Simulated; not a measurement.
# Ga2P2S: the cost of one run

Method: DFT PBEsol, scalar-relativistic, plane waves, PAW.

20 further runs of the same task are left out: 20 set aside as unsound or not needed.

**1. The starting structure**

It takes space group F-43m (No. 216, cubic). Conventional cell: a = 5.451 Å, b = 5.451 Å, c = 5.451 Å, α = 90.00°, β = 90.00°, γ = 90.00°. Around Ga (site symmetry -43m) lie 4 P at 2.36 Å. Around P (site symmetry -43m) lie 4 Ga at 2.36 Å.

As a file:

```
CELL_PARAMETERS angstrom
0.00000 2.72525 2.72525
2.72525 0.00000 2.72525
2.72525 2.72525 0.00000
ATOMIC_POSITIONS crystal
Ga 0.00000 0.00000 0.00000
P 0.75000 0.75000 0.75000
```

Source of the structure: the Crystallography Open Database.

**7. Plan of the scan**

Atoms count from 1 in the order of the input.

S is moved along a line over the surface and along the normal, above a rigid substrate.

- position of S5 along the long diagonal of the hexagonal surface cell, from above Ga4: 9 values from 0.00 to 5.92 Å, periodic
- height of S5 above the plane of Ga4: 8 values from 0.03 to 4.03 Å

Nothing else is relaxed. Points are written as (first, second).

(The set-up runs are not shown.)

**8. Point (2.96 Å, 1.23 Å)**

File input.yaml:

```yaml
crystal:
  lattice:
    - [3.8458659565, 0.0, 0.0]
    - [-1.9229329783, 3.3306176179, 0.0]
    - [0.0, 0.0, 20.8887347959]
  atoms:
    - { symbol: P, position: [0.0, 0.0, 0.1914907743] }
    - { symbol: Ga, position: [0.3333333333, 0.6666666667, 0.2290724713] }
    - { symbol: P, position: [0.3333333333, 0.6666666667, 0.3512942673] }
    - { symbol: Ga, position: [0.6666666667, 0.3333333333, 0.3776549836] }
    - { symbol: S, position: [1.1111111111, -0.1111111111, 0.4365383967], spin: 2.0 }
basis:
  ecutwfc: 420
kpoints:
  mp_grid: { grid: [9, 9, 1] }
hamiltonian:
  xc: pbesol
  pseudopotentials: { kind: paw, paw: { folder: soft_1 } }
scf:
  occupations: { method: gaussian, width: 0.05 }
output:
  forces: true
  eigenvalues: true
  populations: true
magnetization:
  spin_polarized: true
efield:
  axis: 3
  dipole_correction: true
  ramp_width: 0.04
```

Launch:

```console
$ dft run input.yaml --threads 1 --pin off --max-ram 3072MiB --backend cpu --events-out ev --progress --plain --runs-dir out
```

Q: Estimate wall time and peak memory on 1 thread of Intel Xeon 6975P-C (Granite Rapids), shared host.

About 32 s, with a peak of 0.65 GiB.
